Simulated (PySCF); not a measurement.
**KIn at other levels of theory**

Starting from one script, swap the method and compare what comes out for KIn.

The runs use PySCF 2.14.0; each script names its method and basis.

5 further runs of the same task are left out: 1 for a known fault of the program, 4 that didn't finish.

### Step 1. The system as given

KIn: 2 atoms, charge 0, spin multiplicity 1.

Bond lengths: K1–In2 3.335 Å.

### Step 2. The base run

input.py reads:

```python
from pyscf import gto, scf, mp

mol = gto.M(
    atom='K 0 0 0; In 0 0 3.335',
    basis='def2-svpd',
    ecp={'In': 'def2-svpd'},
    charge=0,
    spin=0,
    verbose=3,
)
mf = scf.RHF(mol)
mf.kernel()
mp.MP2(mf, frozen=9).kernel()
mf.dip_moment()
print('orbital energies (hartree):', mf.mo_energy[..., max(0, mol.nelec[1]-3):mol.nelec[0]+3].round(4))
```

On the command line:

```console
> OMP_NUM_THREADS=1 python input.py
```

Log:

```text
converged SCF energy = -788.266617794907
E(RMP2) = -788.38948491094  E_corr = -0.122867116032979
E(SCS-RMP2) = -788.387189611234  E_corr = -0.120571816327738
Dipole moment(X, Y, Z, Debye):  0.00000, -0.00000, -5.59554
orbital energies (hartree): [-0.9366 -0.3813 -0.1439  0.0034  0.0144  0.0144]
```

Wall time 0.93 s (1 thread of Arm Neoverse V2, shared host); peak memory 0.13 GiB.

It gives: E(SCF) = -788.266618 Eh, E(MP2) − E(SCF) = -0.12287 Eh, μ = 5.60 D (of the SCF density).

The bond length is a typed value, not an optimised one.

### Step 3. Frozen orbitals 10

Variant 1 changes frozen orbitals: 9 → 10.

Edit input.py of step 2 so:

```diff
@@ -12,3 +12,3 @@
 mf.kernel()
-mp.MP2(mf, frozen=9).kernel()
+mp.MP2(mf, frozen=10).kernel()
 mf.dip_moment()
```

On the command line:

```console
> OMP_NUM_THREADS=1 python input.py
```

Log:

```text
converged SCF energy = -788.266617794907
E(RMP2) = -788.386921210829  E_corr = -0.120303415922602
E(SCS-RMP2) = -788.38446393476  E_corr = -0.117846139852999
Dipole moment(X, Y, Z, Debye):  0.00000, -0.00000, -5.59554
orbital energies (hartree): [-0.9366 -0.3813 -0.1439  0.0034  0.0144  0.0144]
```

It took 0.9 s on 1 thread of Arm Neoverse V2, shared host.

This run: E(SCF) = -788.266618 Eh (no change), E(MP2) − E(SCF) = -0.12030 Eh, μ = 5.60 D (of the SCF density).

### Step 4. B3lyp5 (RKS)

Variant 2 changes functional: none (Hartree–Fock) → b3lyp5; SCF type: RHF → RKS; step after the SCF: mp2 → analyze.

Edit input.py of step 2 so:

```diff
@@ -1,2 +1,2 @@
-from pyscf import gto, scf, mp
+from pyscf import gto, dft
 
@@ -10,5 +10,5 @@
 )
-mf = scf.RHF(mol)
+mf = dft.RKS(mol, xc='b3lyp5')
 mf.kernel()
-mp.MP2(mf, frozen=9).kernel()
+mf.mulliken_pop()
 mf.dip_moment()
```

On the command line:

```console
> OMP_NUM_THREADS=1 python input.py
```

Log:

```text
converged SCF energy = -789.894367369668
 ** Mulliken pop  **
pop of  0 K 1s            1.99997
pop of  0 K 2s            1.99964
pop of  0 K 3s            1.99873
pop of  0 K 4s            0.78384
pop of  0 K 5s            0.02401
pop of  0 K 2px           1.99931
pop of  0 K 2py           1.99931
pop of  0 K 2pz           1.99926
pop of  0 K 3px           1.99352
pop of  0 K 3py           1.99352
pop of  0 K 3pz           1.99315
pop of  0 K 4px           0.00811
pop of  0 K 4py           0.00811
pop of  0 K 4pz           0.03002
pop of  0 K 5px          -0.00082
pop of  0 K 5py          -0.00082
pop of  0 K 5pz          -0.02117
pop of  0 K 3dxy          0.00000
pop of  0 K 3dyz          0.00007
pop of  0 K 3dz^2         0.00524
pop of  0 K 3dxz          0.00007
pop of  0 K 3dx2-y2       0.00000
pop of  0 K 4dxy          0.00001
pop of  0 K 4dyz         -0.00001
pop of  0 K 4dz^2         0.01001
pop of  0 K 4dxz         -0.00001
pop of  0 K 4dx2-y2       0.00001
pop of  1 In 4s           2.60280
pop of  1 In 5s          -0.60047
pop of  1 In 6s           1.27887
pop of  1 In 7s           0.63738
pop of  1 In 8s           0.03011
pop of  1 In 4px          1.08506
pop of  1 In 4py          1.08506
pop of  1 In 4pz          1.06860
pop of  1 In 5px          0.91340
pop of  1 In 5py          0.91340
pop of  1 In 5pz          0.93519
pop of  1 In 6px          0.00144
pop of  1 In 6py          0.00144
pop of  1 In 6pz          0.52840
pop of  1 In 7px          0.00013
pop of  1 In 7py          0.00013
pop of  1 In 7pz          0.68317
pop of  1 In 4dxy         1.92602
pop of  1 In 4dyz         1.92519
pop of  1 In 4dz^2        1.92479
pop of  1 In 4dxz         1.92519
pop of  1 In 4dx2-y2      1.92602
pop of  1 In 5dxy         0.07458
pop of  1 In 5dyz         0.07534
pop of  1 In 5dz^2        0.07989
pop of  1 In 5dxz         0.07534
pop of  1 In 5dx2-y2      0.07458
pop of  1 In 6dxy        -0.00061
pop of  1 In 6dyz        -0.00074
pop of  1 In 6dz^2        0.00859
pop of  1 In 6dxz        -0.00074
pop of  1 In 6dx2-y2     -0.00061
 ** Mulliken atomic charges  **
charge of    0K =      0.17693
charge of    1In =     -0.17693
Dipole moment(X, Y, Z, Debye):  0.00000,  0.00000, -2.96923
orbital energies (hartree): [-0.722  -0.3162 -0.1077 -0.0659 -0.0659 -0.0422]
```

Run time: 2.3 s. Hardware: 1 thread of Arm Neoverse V2, shared host; peak memory 0.21 GiB.

This run: E(SCF) = -789.894367 Eh, μ = 2.97 D.

### Step 5. Hf,lyp (RKS)

Variant 3 changes functional: none (Hartree–Fock) → hf,lyp; SCF type: RHF → RKS; step after the SCF: mp2 → analyze.

Edit input.py of step 2 so:

```diff
@@ -1,2 +1,2 @@
-from pyscf import gto, scf, mp
+from pyscf import gto, dft
 
@@ -10,5 +10,5 @@
 )
-mf = scf.RHF(mol)
+mf = dft.RKS(mol, xc='hf,lyp')
 mf.kernel()
-mp.MP2(mf, frozen=9).kernel()
+mf.mulliken_pop()
 mf.dip_moment()
```

On the command line:

```console
> OMP_NUM_THREADS=1 python input.py
```

Log:

```text
converged SCF energy = -789.867016716266
 ** Mulliken pop  **
pop of  0 K 1s            1.99997
pop of  0 K 2s            1.99986
pop of  0 K 3s            1.99914
pop of  0 K 4s            0.58165
pop of  0 K 5s            0.04598
pop of  0 K 2px           1.99956
pop of  0 K 2py           1.99956
pop of  0 K 2pz           1.99955
pop of  0 K 3px           1.99749
pop of  0 K 3py           1.99749
pop of  0 K 3pz           1.99630
pop of  0 K 4px           0.00268
pop of  0 K 4py           0.00268
pop of  0 K 4pz           0.02318
pop of  0 K 5px          -0.00004
pop of  0 K 5py          -0.00004
pop of  0 K 5pz          -0.00594
pop of  0 K 3dxy          0.00000
pop of  0 K 3dyz          0.00014
pop of  0 K 3dz^2         0.00650
pop of  0 K 3dxz          0.00014
pop of  0 K 3dx2-y2       0.00000
pop of  0 K 4dxy          0.00000
pop of  0 K 4dyz          0.00008
pop of  0 K 4dz^2         0.01061
pop of  0 K 4dxz          0.00008
pop of  0 K 4dx2-y2       0.00000
pop of  1 In 4s           2.59542
pop of  1 In 5s          -0.59911
pop of  1 In 6s           1.07014
pop of  1 In 7s           0.88702
pop of  1 In 8s           0.01199
pop of  1 In 4px          1.08427
pop of  1 In 4py          1.08427
pop of  1 In 4pz          1.06678
pop of  1 In 5px          0.91123
pop of  1 In 5py          0.91123
pop of  1 In 5pz          0.93535
pop of  1 In 6px          0.00464
pop of  1 In 6py          0.00464
pop of  1 In 6pz          0.54097
pop of  1 In 7px         -0.00006
pop of  1 In 7py         -0.00006
pop of  1 In 7pz          0.81913
pop of  1 In 4dxy         1.94597
pop of  1 In 4dyz         1.94399
pop of  1 In 4dz^2        1.94307
pop of  1 In 4dxz         1.94399
pop of  1 In 4dx2-y2      1.94597
pop of  1 In 5dxy         0.05440
pop of  1 In 5dyz         0.05610
pop of  1 In 5dz^2        0.06247
pop of  1 In 5dxz         0.05610
pop of  1 In 5dx2-y2      0.05440
pop of  1 In 6dxy        -0.00038
pop of  1 In 6dyz        -0.00009
pop of  1 In 6dz^2        0.00996
pop of  1 In 6dxz        -0.00009
pop of  1 In 6dx2-y2     -0.00038
 ** Mulliken atomic charges  **
charge of    0K =      0.34338
charge of    1In =     -0.34338
Dipole moment(X, Y, Z, Debye):  0.00000, -0.00000, -6.10337
orbital energies (hartree): [-0.9718 -0.4033 -0.1639 -0.0054  0.0049  0.0049]
```

Wall time 2.1 s (1 thread of Arm Neoverse V2, shared host).

Result: E(SCF) = -789.867017 Eh, μ = 6.10 D.

### Step 6. Population analysis

Variant 4 changes step after the SCF: mp2 → analyze.

Edit input.py of step 2 so:

```diff
@@ -1,2 +1,2 @@
-from pyscf import gto, scf, mp
+from pyscf import gto, scf
 
@@ -12,3 +12,3 @@
 mf.kernel()
-mp.MP2(mf, frozen=9).kernel()
+mf.mulliken_pop()
 mf.dip_moment()
```

On the command line:

```console
> OMP_NUM_THREADS=1 python input.py
```

Log:

```text
converged SCF energy = -788.266617794907
 ** Mulliken pop  **
pop of  0 K 1s            1.99997
pop of  0 K 2s            1.99985
pop of  0 K 3s            1.99832
pop of  0 K 4s            0.61460
pop of  0 K 5s            0.11489
pop of  0 K 2px           1.99955
pop of  0 K 2py           1.99955
pop of  0 K 2pz           1.99953
pop of  0 K 3px           1.99602
pop of  0 K 3py           1.99602
pop of  0 K 3pz           1.99479
pop of  0 K 4px           0.00461
pop of  0 K 4py           0.00461
pop of  0 K 4pz           0.02750
pop of  0 K 5px          -0.00032
pop of  0 K 5py          -0.00032
pop of  0 K 5pz          -0.00834
pop of  0 K 3dxy         -0.00000
pop of  0 K 3dyz          0.00012
pop of  0 K 3dz^2         0.00566
pop of  0 K 3dxz          0.00012
pop of  0 K 3dx2-y2      -0.00000
pop of  0 K 4dxy          0.00001
pop of  0 K 4dyz          0.00007
pop of  0 K 4dz^2         0.01034
pop of  0 K 4dxz          0.00007
pop of  0 K 4dx2-y2       0.00001
pop of  1 In 4s           2.59619
pop of  1 In 5s          -0.60014
pop of  1 In 6s           1.03756
pop of  1 In 7s           0.91072
pop of  1 In 8s           0.01022
pop of  1 In 4px          1.08477
pop of  1 In 4py          1.08477
pop of  1 In 4pz          1.06840
pop of  1 In 5px          0.91069
pop of  1 In 5py          0.91069
pop of  1 In 5pz          0.93331
pop of  1 In 6px          0.00469
pop of  1 In 6py          0.00469
pop of  1 In 6pz          0.50611
pop of  1 In 7px         -0.00010
pop of  1 In 7py         -0.00010
pop of  1 In 7pz          0.77013
pop of  1 In 4dxy         1.94474
pop of  1 In 4dyz         1.94275
pop of  1 In 4dz^2        1.94190
pop of  1 In 4dxz         1.94275
pop of  1 In 4dx2-y2      1.94474
pop of  1 In 5dxy         0.05564
pop of  1 In 5dyz         0.05735
pop of  1 In 5dz^2        0.06303
pop of  1 In 5dxz         0.05735
pop of  1 In 5dx2-y2      0.05564
pop of  1 In 6dxy        -0.00039
pop of  1 In 6dyz        -0.00019
pop of  1 In 6dz^2        0.00544
pop of  1 In 6dxz        -0.00019
pop of  1 In 6dx2-y2     -0.00039
 ** Mulliken atomic charges  **
charge of    0K =      0.24278
charge of    1In =     -0.24278
Dipole moment(X, Y, Z, Debye):  0.00000, -0.00000, -5.59554
orbital energies (hartree): [-0.9366 -0.3813 -0.1439  0.0034  0.0144  0.0144]
```

It took 0.75 s on 1 thread of Arm Neoverse V2, shared host.

This run: E(SCF) = -788.266618 Eh (no change), μ = 5.60 D.

### Step 7. All runs together

```csv
run,E(SCF) (hartree),from base (eV),SCF dipole (D),after the SCF
base,-788.266618,0,5.60,"MP2 correlation -3.343 eV, core frozen"
frozen orbitals 10,-788.266618,0.0000,5.60,"MP2 correlation -3.274 eV, core frozen"
b3lyp5 (RKS),-789.894367,not comparable,2.97,n/a
"hf,lyp (RKS)",-789.867017,not comparable,6.10,n/a
population analysis,-788.266618,0.0000,5.60,n/a
```

Wall time on 1 thread of Arm Neoverse V2, shared host, start-up included: base 0.93 s; frozen orbitals 10 0.9 s; b3lyp5 (RKS) 2.3 s; hf,lyp (RKS) 2.1 s; population analysis 0.75 s.

In words: A lower total energy from another functional means nothing by itself.
